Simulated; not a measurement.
# BaMg2Pb2: one candidate structure

Aim: relax BaMg2Pb2 from this start, LiCu2P2 type (I4/mmm, No. 139), and see where it ends.

Program: an electronic-structure code. Level of theory: DFT PBE, scalar-relativistic, plane waves, PAW. These are calculated values, not measurements.

## Step 1: The structure to begin with

Symmetry: I4/mmm, No. 139, tetragonal system. The conventional cell has a = 4.970 Å, b = 4.970 Å, c = 12.210 Å, α = 90.00°, β = 90.00°, γ = 90.00°. Around Ba (site symmetry 4/mmm) lie 8 Pb at 3.77 Å and 8 Mg at 3.94 Å. Mg (site symmetry -4m2) is surrounded by 4 Pb at 3.00 Å. Pb (site symmetry 4mm) has 1 Pb at 2.74 Å and 4 Mg at 3.00 Å as nearest neighbours.

Structure file:

```xyz
5
Lattice="-2.4848 2.4848 6.1050 2.4848 -2.4848 6.1050 2.4848 2.4848 -6.1050" Properties=species:S:1:pos:R:3 pbc="T T T"
Ba    0.0000    0.0000    0.0000
Mg    0.0000    2.4848    3.0525
Mg    2.4848    0.0000    3.0525
Pb    0.0000    0.0000    4.7375
Pb    0.0000    0.0000    7.4725
```

## Step 2: Probe: one point at the start

input.yaml reads:

```yaml
crystal:
  lattice:
    - [-2.4848230599, 2.4848230599, 6.1049807621]
    - [2.4848230599, -2.4848230599, 6.1049807621]
    - [2.4848230599, 2.4848230599, -6.1049807621]
  atoms:
    - { symbol: Ba, position: [0.0, 0.0, 0.0] }
    - { symbol: Mg, position: [0.75, 0.25, 0.5] }
    - { symbol: Mg, position: [0.25, 0.75, 0.5] }
    - { symbol: Pb, position: [0.388, 0.388, 0.0] }
    - { symbol: Pb, position: [0.612, 0.612, 0.0] }
basis:
  ecutwfc: 420
kpoints:
  mp_grid: { grid: [6, 6, 6] }
hamiltonian:
  xc: pbe
scf:
  occupations: { method: gaussian, width: 0.1 }
  lower_state_search: "off"
output:
  forces: true
  stress: true
  eigenvalues: true
```

Command:

```sh
> dft run input.yaml --threads 1 --pin off --max-ram 2560MiB --backend cpu --events-out ev --progress --plain --runs-dir out
```

Standard output, cut to the lines that bear on the results:

```text
Warning: RAYON_NUM_THREADS=1 ignored (pool sized by the plan → 1); use --threads N
[...]
Pseudopotentials: kind: paw
Pseudopotential: Ba, paw, valence charge 10, recommended cutoff 420 eV (normal), Ba.paw
Pseudopotential: Mg, paw, valence charge 10, recommended cutoff 420 eV (normal), Mg.paw
Pseudopotential: Pb, paw, valence charge 14, recommended cutoff 420 eV (normal), Pb.paw
Functional definition: PBE
[...]
Crystal: 5 atoms, lattice volume = 150.777 Å³
Basis set: ecut = 420 eV, 2961 PW (Γ), FFT grids on a1+a3, a2+a3, a3, exchange–correlation on 72×72×96 points (8 copies of the dense FFT grid, shifted against one another)
Bands: 35, of which v1, the nominal top of the filled ones, is band 29 counted from 1 (28 counted from 0)
[...]
SCF converged after 6 iterations
Free energy (F): -33611.503160 eV
[...]
E sigma→0 (E₀):  -33611.498095 eV
Entropy (-TS):   -0.010130 eV (-2.026 meV/atom)
Fermi energy:    8.820356 eV
[...]
--- Forces (eV/Å), atoms counted from 1 ---
  atom   1  Ba    -0.00000000     0.00000000     0.00000000
  atom   2  Mg     0.00000000    -0.00000000     0.00000000
  atom   3  Mg     0.00000000    -0.00000000     0.00000000
  atom   4  Pb    -0.00000000     0.00000000    -1.99742199
  atom   5  Pb     0.00000000    -0.00000000     1.99742199
[...]
--- Stress (GPa, compression-positive) ---
        0.542684      -0.000000      -0.000000
       -0.000000       0.542684       0.000000
       -0.000000      -0.000000       6.904682
  P = ⅓ Tr σ = 2.6634 GPa (26.634 kbar)
--- Band table (eV; the first three rows and the last of 30) ---
[...]
```

Wall time 9.1 s (1 thread of Intel Xeon Platinum 8488C (Sapphire Rapids), shared host); peak memory 0.54 GiB.

The probe gives pressure 2.7 GPa, largest force 2.00 eV/Å, gap on this mesh none (metal). Stress or forces are large, so a loose relaxation on a coarse mesh comes first.

[end of part 1 of 3]
